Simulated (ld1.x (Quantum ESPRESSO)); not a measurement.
# Pseudopotential generation for Te: TM, LDA (PW92), part 2 of 2

Aim: build the potential from the settings below, then test how well it stands in for the atom: other configurations, scattering, ghost states and the plane-wave cutoff that it needs.

ld1.x (Quantum ESPRESSO) 7.5; LDA (PW92), scalar-relativistic. The steps go on from the part before.

### Step 3. Testing the new file in other configurations

The input, Te.test.in:

```
 &input
   title='Te', zed=52., rel=1, dft='PW', iswitch=2,
   config='[Kr] 4d10 5s2 5p3'
 /
 &test
   file_pseudo='Te.UPF', nconf=10,
   configts(1)='4d10 5s2 5p3',
   configts(2)='4d10 5s2 5p4',
   configts(3)='4d10 5s2 5p2',
   configts(4)='4d10 5s2 5p1',
   configts(5)='4d10 5s1 5p4',
   configts(6)='4d10 5s0 5p6',
   configts(7)='4d9 5s2 5p5',
   configts(8)='4d10 5s2 5p3.5',
   configts(9)='4d10 5s2 5p3', lsdts(9)=1,
   configts(10)='4d10 5s2 5p4', lsdts(10)=1
 /
```

Started as:

```sh
$ ld1.x < Te.test.in > Te.test.out
```

Te.test.out, the pseudopotential blocks:

```text
     ---------------------- Testing the pseudopotential ----------------------

     Te
     scalar relativistic calculation

     atomic number is 52.00   valence charge is 16.00
     dft =PW   lsd =0 sic =0 latt =0  beta=0.20 tr2=1.0E-14
     mesh =1245 r(mesh) =  99.36066 xmin = -7.00 dx = 0.01250

     n l     nl             e AE (Ry)        e PS (Ry)    De AE-PS (Ry)
     3 2     4D   1(10.00)       -3.73006       -3.73010        0.00004
     1 0     5S   1( 2.00)       -1.74434       -1.74432       -0.00002
     2 1     5P   1( 3.00)       -1.02096       -1.02096        0.00000

     eps = 6.9E-15  iter =  4

     Etot =  -13576.968285 Ry,   -6788.484143 Ha, -184724.064028 eV
     Etotps =  -235.509315 Ry,    -117.754657 Ha,   -3204.267465 eV

     Ekin =     129.365809 Ry,      64.682904 Ha,    1760.111493 eV
     Encl =    -366.442758 Ry,    -183.221379 Ha,   -4985.707711 eV
     Ehrt =     150.460432 Ry,      75.230216 Ha,    2047.118467 eV
     Ecxc =     -72.205836 Ry,     -36.102918 Ha,    -982.410450 eV
     (Ecc =     -44.516686 Ry,     -22.258343 Ha,    -605.680368 eV)
     Epseu=     -76.686961 Ry,     -38.343481 Ha,   -1043.379263 eV

     ---------------------- End of pseudopotential test ----------------------

     ---------------------- Testing the pseudopotential ----------------------

     Te
     scalar relativistic calculation

     atomic number is 52.00   valence charge is 16.00
     dft =PW   lsd =0 sic =0 latt =0  beta=0.20 tr2=1.0E-14
     mesh =1245 r(mesh) =  99.36066 xmin = -7.00 dx = 0.01250

     n l     nl             e AE (Ry)        e PS (Ry)    De AE-PS (Ry)
     3 2     4D   1(10.00)       -3.06494       -3.07442        0.00948  !
     1 0     5S   1( 2.00)       -1.12876       -1.13039        0.00163
     2 1     5P   1( 4.00)       -0.44916       -0.44969        0.00053

     eps = 5.9E-15  iter = 15

     Etot =  -13577.696645 Ry,   -6788.848323 Ha, -184733.973871 eV
     Etotps =  -236.238192 Ry,    -118.119096 Ha,   -3214.184341 eV
     dEtot_ae =      -0.728360 Ry
     dEtot_ps =      -0.728877 Ry,   Delta E=       0.000517 Ry

     Ekin =     129.645147 Ry,      64.822574 Ha,    1763.912087 eV
     Encl =    -376.983641 Ry,    -188.491820 Ha,   -5129.123728 eV
     Ehrt =     160.400273 Ry,      80.200136 Ha,    2182.356887 eV
     Ecxc =     -72.713998 Ry,     -36.356999 Ha,    -989.324341 eV
     (Ecc =     -44.516686 Ry,     -22.258343 Ha,    -605.680368 eV)
     Epseu=     -76.585973 Ry,     -38.292987 Ha,   -1042.005246 eV

     ---------------------- End of pseudopotential test ----------------------

     ---------------------- Testing the pseudopotential ----------------------

     Te
     scalar relativistic calculation

     atomic number is 52.00   valence charge is 16.00
     dft =PW   lsd =0 sic =0 latt =0  beta=0.20 tr2=1.0E-14
     mesh =1245 r(mesh) =  99.36066 xmin = -7.00 dx = 0.01250

     n l     nl             e AE (Ry)        e PS (Ry)    De AE-PS (Ry)
     3 2     4D   1(10.00)       -4.48991       -4.47501       -0.01490  !
     1 0     5S   1( 2.00)       -2.43060       -2.42766       -0.00293
     2 1     5P   1( 2.00)       -1.66013       -1.65893       -0.00120

     eps = 9.2E-15  iter = 11

     Etot =  -13575.632948 Ry,   -6787.816474 Ha, -184705.895845 eV
     Etotps =  -234.174167 Ry,    -117.087083 Ha,   -3186.101851 eV
     dEtot_ae =       1.335337 Ry
     dEtot_ps =       1.335148 Ry,   Delta E=       0.000189 Ry

     Ekin =     128.964295 Ry,      64.482148 Ha,    1754.648624 eV
     Encl =    -354.435808 Ry,    -177.217904 Ha,   -4822.344830 eV
     Ehrt =     139.870519 Ry,      69.935259 Ha,    1903.035358 eV
     Ecxc =     -71.635100 Ry,     -35.817550 Ha,    -974.645190 eV
     (Ecc =     -44.516686 Ry,     -22.258343 Ha,    -605.680368 eV)
     Epseu=     -76.938073 Ry,     -38.469037 Ha,   -1046.795814 eV

     ---------------------- End of pseudopotential test ----------------------

     ---------------------- Testing the pseudopotential ----------------------

     Te
     scalar relativistic calculation

     atomic number is 52.00   valence charge is 16.00
     dft =PW   lsd =0 sic =0 latt =0  beta=0.20 tr2=1.0E-14
     mesh =1245 r(mesh) =  99.36066 xmin = -7.00 dx = 0.01250

     n l     nl             e AE (Ry)        e PS (Ry)    De AE-PS (Ry)
     3 2     4D   1(10.00)       -5.32643       -5.29116       -0.03527  !
     1 0     5S   1( 2.00)       -3.17060       -3.16372       -0.00688  !
     2 1     5P   1( 1.00)       -2.35084       -2.34805       -0.00279

     eps = 5.4E-15  iter = 11

     Etot =  -13573.631776 Ry,   -6786.815888 Ha, -184678.668514 eV
     Etotps =  -232.174442 Ry,    -116.087221 Ha,   -3158.894204 eV
     dEtot_ae =       3.336509 Ry
     dEtot_ps =       3.334873 Ry,   Delta E=       0.001636 Ry

     Ekin =     128.462656 Ry,      64.231328 Ha,    1747.823481 eV
     Encl =    -341.245230 Ry,    -170.622615 Ha,   -4642.877885 eV
     Ehrt =     129.010349 Ry,      64.505174 Ha,    1755.275214 eV
     Ecxc =     -71.030985 Ry,     -35.515493 Ha,    -966.425785 eV
     (Ecc =     -44.516686 Ry,     -22.258343 Ha,    -605.680368 eV)
     Epseu=     -77.371231 Ry,     -38.685616 Ha,   -1052.689229 eV

     ---------------------- End of pseudopotential test ----------------------

     ---------------------- Testing the pseudopotential ----------------------

     Te
     scalar relativistic calculation

     atomic number is 52.00   valence charge is 16.00
     dft =PW   lsd =0 sic =0 latt =0  beta=0.20 tr2=1.0E-14
     mesh =1245 r(mesh) =  99.36066 xmin = -7.00 dx = 0.01250

     n l     nl             e AE (Ry)        e PS (Ry)    De AE-PS (Ry)
     3 2     4D   1(10.00)       -3.82948       -3.83513        0.00565  !
     1 0     5S   1( 1.00)       -1.80225       -1.80255        0.00031
     2 1     5P   1( 4.00)       -1.06548       -1.06430       -0.00118

     eps = 1.3E-16  iter = 12

     Etot =  -13576.238194 Ry,   -6788.119097 Ha, -184714.130630 eV
     Etotps =  -234.778604 Ry,    -117.389302 Ha,   -3194.325637 eV
     dEtot_ae =       0.730091 Ry
     dEtot_ps =       0.730711 Ry,   Delta E=      -0.000620 Ry

     Ekin =     129.883066 Ry,      64.941533 Ha,    1767.149143 eV
     Encl =    -364.735003 Ry,    -182.367502 Ha,   -4962.472524 eV
     Ehrt =     149.147157 Ry,      74.573579 Ha,    2029.250454 eV
     Ecxc =     -72.036092 Ry,     -36.018046 Ha,    -980.100960 eV
     (Ecc =     -44.516686 Ry,     -22.258343 Ha,    -605.680368 eV)
     Epseu=     -77.037733 Ry,     -38.518866 Ha,   -1048.151751 eV

     ---------------------- End of pseudopotential test ----------------------

     ---------------------- Testing the pseudopotential ----------------------

     Te
     scalar relativistic calculation

     atomic number is 52.00   valence charge is 16.00
     dft =PW   lsd =0 sic =0 latt =0  beta=0.20 tr2=1.0E-14
     mesh =1245 r(mesh) =  99.36066 xmin = -7.00 dx = 0.01250

     n l     nl             e AE (Ry)        e PS (Ry)    De AE-PS (Ry)
     3 2     4D   1(10.00)       -3.25655       -3.28475        0.02821  !
     1 0     5S   1( 0.00)       -1.23695       -1.24188        0.00493
     2 1     5P   1( 6.00)       -0.52648       -0.52598       -0.00050

     eps = 1.3E-15  iter = 10

     Etot =  -13576.305954 Ry,   -6788.152977 Ha, -184715.052558 eV
     Etotps =  -234.842337 Ry,    -117.421168 Ha,   -3195.192769 eV
     dEtot_ae =       0.662331 Ry
     dEtot_ps =       0.666978 Ry,   Delta E=      -0.004647 Ry

     Ekin =     130.710982 Ry,      65.355491 Ha,    1778.413512 eV
     Encl =    -373.575884 Ry,    -186.787942 Ha,   -5082.758831 eV
     Ehrt =     157.763343 Ry,      78.881671 Ha,    2146.479625 eV
     Ecxc =     -72.376943 Ry,     -36.188472 Ha,    -984.738479 eV
     (Ecc =     -44.516686 Ry,     -22.258343 Ha,    -605.680368 eV)
     Epseu=     -77.363835 Ry,     -38.681917 Ha,   -1052.588596 eV

     ---------------------- End of pseudopotential test ----------------------

     ---------------------- Testing the pseudopotential ----------------------

     Te
     scalar relativistic calculation

     atomic number is 52.00   valence charge is 16.00
     dft =PW   lsd =0 sic =0 latt =0  beta=0.20 tr2=1.0E-14
     mesh =1245 r(mesh) =  99.36066 xmin = -7.00 dx = 0.01250

     n l     nl             e AE (Ry)        e PS (Ry)    De AE-PS (Ry)
     3 2     4D   1( 9.00)       -3.52222       -3.49865       -0.02357  !
     1 0     5S   1( 2.00)       -1.26295       -1.26382        0.00088
     2 1     5P   1( 5.00)       -0.52620       -0.51724       -0.00897  !

     eps = 6.1E-16  iter = 14

     Etot =  -13574.891836 Ry,   -6787.445918 Ha, -184695.812497 eV
     Etotps =  -233.429287 Ry,    -116.714643 Ha,   -3175.967243 eV
     dEtot_ae =       2.076449 Ry
     dEtot_ps =       2.080028 Ry,   Delta E=      -0.003579 Ry

     Ekin =     122.037688 Ry,      61.018844 Ha,    1660.407335 eV
     Encl =    -370.175082 Ry,    -185.087541 Ha,   -5036.488568 eV
     Ehrt =     155.702463 Ry,      77.851232 Ha,    2118.439930 eV
     Ecxc =     -71.985990 Ry,     -35.992995 Ha,    -979.419291 eV
     (Ecc =     -44.516686 Ry,     -22.258343 Ha,    -605.680368 eV)
     Epseu=     -69.008366 Ry,     -34.504183 Ha,    -938.906649 eV

     ---------------------- End of pseudopotential test ----------------------

     ---------------------- Testing the pseudopotential ----------------------

     Te
     scalar relativistic calculation

     atomic number is 52.00   valence charge is 16.00
     dft =PW   lsd =0 sic =0 latt =0  beta=0.20 tr2=1.0E-14
     mesh =1245 r(mesh) =  99.36066 xmin = -7.00 dx = 0.01250

     n l     nl             e AE (Ry)        e PS (Ry)    De AE-PS (Ry)
     3 2     4D   1(10.00)       -3.38405       -3.38950        0.00545  !
     1 0     5S   1( 2.00)       -1.42623       -1.42720        0.00097
     2 1     5P   1( 3.50)       -0.72531       -0.72566        0.00036

     eps = 5.9E-15  iter = 12

     Etot =  -13577.403996 Ry,   -6788.701998 Ha, -184729.992182 eV
     Etotps =  -235.945232 Ry,    -117.972616 Ha,   -3210.198421 eV
     dEtot_ae =      -0.435711 Ry
     dEtot_ps =      -0.435917 Ry,   Delta E=       0.000206 Ry

     Ekin =     129.522322 Ry,      64.761161 Ha,    1762.240971 eV
     Encl =    -371.921840 Ry,    -185.960920 Ha,   -5060.254416 eV
     Ehrt =     155.544187 Ry,      77.772093 Ha,    2116.286472 eV
     Ecxc =     -72.469984 Ry,     -36.234992 Ha,    -986.004358 eV
     (Ecc =     -44.516686 Ry,     -22.258343 Ha,    -605.680368 eV)
     Epseu=     -76.619918 Ry,     -38.309959 Ha,   -1042.467090 eV

     ---------------------- End of pseudopotential test ----------------------

     ---------------------- Testing the pseudopotential ----------------------

     Te
     scalar relativistic calculation

     atomic number is 52.00   valence charge is 16.00
     dft =PW   lsd =1 sic =0 latt =0  beta=0.20 tr2=1.0E-14
     mesh =1245 r(mesh) =  99.36066 xmin = -7.00 dx = 0.01250

     n l     nl             e AE (Ry)        e PS (Ry)    De AE-PS (Ry)
     3 2     4D   1( 5.00)       -3.73089       -3.73044       -0.00045
     1 0     5S   1( 1.00)       -1.79460       -1.79532        0.00072
     2 1     5P   1( 3.00)       -1.07238       -1.07318        0.00080
     3 2     4D   2( 5.00)       -3.70297       -3.70292       -0.00005
     1 0     5S   2( 1.00)       -1.65829       -1.65717       -0.00112
     2 1     5P   2( 0.00)       -0.93335       -0.93210       -0.00125

     eps = 5.7E-15  iter =  9

     Etot =  -13577.070532 Ry,   -6788.535266 Ha, -184725.455170 eV
     Etotps =  -235.613106 Ry,    -117.806553 Ha,   -3205.679612 eV
     dEtot_ae =      -0.102247 Ry
     dEtot_ps =      -0.103791 Ry,   Delta E=       0.001544 Ry

     Ekin =     129.429775 Ry,      64.714887 Ha,    1760.981796 eV
     Encl =    -366.644610 Ry,    -183.322305 Ha,   -4988.454047 eV
     Ehrt =     150.627995 Ry,      75.313997 Ha,    2049.398273 eV
     Ecxc =     -72.331503 Ry,     -36.165752 Ha,    -984.120235 eV
     (Ecc =     -44.516686 Ry,     -22.258343 Ha,    -605.680368 eV)
     Epseu=     -76.694762 Ry,     -38.347381 Ha,   -1043.485399 eV

     ---------------------- End of pseudopotential test ----------------------

     ---------------------- Testing the pseudopotential ----------------------

     Te
     scalar relativistic calculation

     atomic number is 52.00   valence charge is 16.00
     dft =PW   lsd =1 sic =0 latt =0  beta=0.20 tr2=1.0E-14
     mesh =1245 r(mesh) =  99.36066 xmin = -7.00 dx = 0.01250

     n l     nl             e AE (Ry)        e PS (Ry)    De AE-PS (Ry)
     3 2     4D   1( 5.00)       -3.06677       -3.07601        0.00924  !
     1 0     5S   1( 1.00)       -1.16028       -1.16245        0.00217
     2 1     5P   1( 3.00)       -0.48059       -0.48158        0.00099
     3 2     4D   2( 5.00)       -3.05075       -3.06039        0.00963  !
     1 0     5S   2( 1.00)       -1.08291       -1.08379        0.00089
     2 1     5P   2( 1.00)       -0.40448       -0.40433       -0.00014

     eps = 1.7E-15  iter = 16

     Etot =  -13577.734432 Ry,   -6788.867216 Ha, -184734.487990 eV
     Etotps =  -236.276555 Ry,    -118.138277 Ha,   -3214.706293 eV
     dEtot_ae =      -0.766147 Ry
     dEtot_ps =      -0.767240 Ry,   Delta E=       0.001093 Ry

     Ekin =     129.668475 Ry,      64.834237 Ha,    1764.229474 eV
     Encl =    -377.079680 Ry,    -188.539840 Ha,   -5130.430412 eV
     Ehrt =     160.484106 Ry,      80.242053 Ha,    2183.497497 eV
     Ecxc =     -72.761739 Ry,     -36.380869 Ha,    -989.973889 eV
     (Ecc =     -44.516686 Ry,     -22.258343 Ha,    -605.680368 eV)
     Epseu=     -76.587716 Ry,     -38.293858 Ha,   -1042.028962 eV

     ---------------------- End of pseudopotential test ----------------------
```

Energies count from the reference configuration 4d10 5s2 5p3; the error is all-electron less pseudo. Spin-polarised rows fill open shells by Hund's rule and count from the unpolarised reference.

```tsv
valence configuration	charge	ΔE all-electron (eV)	error AE − PS (meV)
4d10 5s2 5p4	0	-9.910	+7.0
4d10 5s2 5p2	+2	18.168	+2.6
4d10 5s2 5p1	+3	45.396	+22
4d10 5s1 5p4	+1	9.933	-8.4
4d10 5s0 5p6	0	9.011	-63
4d9 5s2 5p5	0	28.252	-49
4d10 5s2 5p3.5	+0.5	-5.928	+2.8
4d10 5s2 5p3 (spin-polarised)	+1	-1.391	+21
4d10 5s2 5p4 (spin-polarised)	0	-10.424	+15
```

### Step 4. Scattering by logarithmic derivatives

Taken from the files of the generation run. The phase is arctan(r·u′/u) with u = r·R, unwrapped, with energies in Ry. A pole is an energy at which the radial function vanishes at the test radius. The pseudo phase is shifted by a multiple of π to meet the all-electron one at the reference energy. Levels narrower than the energy grid can be missing from the poles. The last column is the largest difference on the grid between −1 and +1 Ry.

| channel | radius (bohr) | reference (Ry) | poles AE | poles PS | window around the reference with phases within 0.05 rad (Ry) | largest difference near zero (rad) |
| --- | --- | --- | --- | --- | --- | --- |
| s | 2.15 | -1.74 | 0.77 | -0.69, 1.58 | below -1.0 | 3.080 |
| p | 2.15 | -1.02 | 2.51 | 1.75 | below 1.5 | 0.029 |
| d | 2.15 | -3.73 | -3.59 | -3.59 | below -0.1 | 0.195 |

Phases (rad) along the scan:

```csv
E (Ry),s AE,s PS,p AE,p PS
-6.00,1.314,1.310,1.343,1.337
-5.48,1.290,1.285,1.326,1.320
-4.96,1.258,1.252,1.306,1.300
-4.44,1.214,1.206,1.280,1.274
-3.92,1.147,1.136,1.247,1.240
-3.40,1.035,1.019,1.200,1.193
-2.88,0.811,0.788,1.131,1.124
-2.36,0.268,0.244,1.019,1.012
-1.84,-0.630,-0.631,0.808,0.801
-1.32,-1.131,-1.145,0.349,0.346
-0.80,-1.342,-1.450,-0.440,-0.442
-0.28,-1.452,-4.427,-0.995,-1.006
0.24,-1.521,-4.584,-1.249,-1.269
0.76,-1.570,-4.649,-1.380,-1.409
1.28,-1.609,-4.692,-1.460,-1.502
1.80,-1.643,-4.726,-1.516,-1.577
2.32,-1.675,-4.753,-1.557,-1.658
2.84,-1.707,-4.778,-1.592,-1.788
3.36,-1.743,-4.801,-1.622,-2.280
3.88,-1.786,-4.825,-1.651,-4.167
4.40,-1.842,-4.849,-1.680,-4.514
4.92,-1.920,-4.877,-1.711,-4.616
```

### Step 5. Plane-wave convergence, by spherical Bessel functions

This step uses the generator's waves and projectors in a separate script. Basis: spherical Bessel functions vanishing at 20 bohr, q² up to the cutoff; potential fixed at the reference.

All-electron valence levels (Ry): 5s -1.7443, 5p -1.0210, 4d -3.7301. The lowest levels of each channel (Ry) by cutoff; the last column sums, over occupied levels, occupation times the distance from the level at 400 Ry. A positive value at high cutoff is not a bound level.

```
cutoff (Ry)     s #1     p #1     d #1     f #1  Σ f·Δε (mRy)
          8  -1.5423  -1.0070  -0.6323  -0.0555       31430.4
         18  -1.6229  -1.0212  -1.3115  -0.0556       24435.1
         30  -1.6728  -1.0218  -2.1812  -0.0556       15636.1
         50  -1.7403  -1.0220  -3.3704  -0.0556        3609.1
         70  -1.7410  -1.0221  -3.6649  -0.0556         662.5
        110  -1.7429  -1.0221  -3.7294  -0.0556          13.6
        120  -1.7438  -1.0221  -3.7299  -0.0556           6.8
        160  -1.7445  -1.0221  -3.7300  -0.0556           4.0
        200  -1.7453  -1.0221  -3.7302  -0.0556           0.7
        260  -1.7455  -1.0221  -3.7302  -0.0556           0.2
        400  -1.7456  -1.0221  -3.7302  -0.0556           0.0
```

The sum stays within 10 mRy from 120 Ry and within 1 mRy from 200 Ry. The sum leaves out empty levels, which can need more. Ghost test: no level below the all-electron spectrum of its channel (s, p, d, f tested).

### Step 6. What came out

This closing draws on all 2 parts.

```
                                                quantity                                                                     value
               cutoffs for 10 and 1 mRy, occupied levels                                                         120 Ry and 200 Ry
                                            bound ghosts  none below the valence levels; a pole at negative energy in s is suspect
         largest test error (AE − PS), unpolarised tests                                                 -63 meV, for 4d10 5s0 5p6
largest phase difference near zero energy, channels read                                                                 3.080 rad
```

By total energies transferability is fair: the largest error is 63 meV on 9.0 eV, for 4d10 5s0 5p6. The potential is hard: the looser tolerance needs 120 Ry. The slowest occupied level is 5s: taken alone it needs 180 Ry to come within 1 mRy, against 110 Ry for 4d. The ghost test, which looks below the valence levels, finds nothing, but the pseudo curve has an extra pole at negative energy (s at -0.69 Ry): a spurious bound state among the atom's levels is likely, and the file can't be cleared. Near zero energy the largest phase difference among the channels read is 3.08 rad, in the s channel. A step near π is an extra or missing state, not a misfit of shape. In the p channel the atom's pole at 2.51 Ry sits lower, at 1.75 Ry, in the pseudo curve. The pseudo curves have a pole with no partner nearby in the atom's: s at -0.69 Ry. These are tests on the free atom; a crystal test is still owed.

Timing: the run behind this needed 2.2 s of wall time on one thread of Arm Neoverse V1. The machine was shared, so the time is rough.
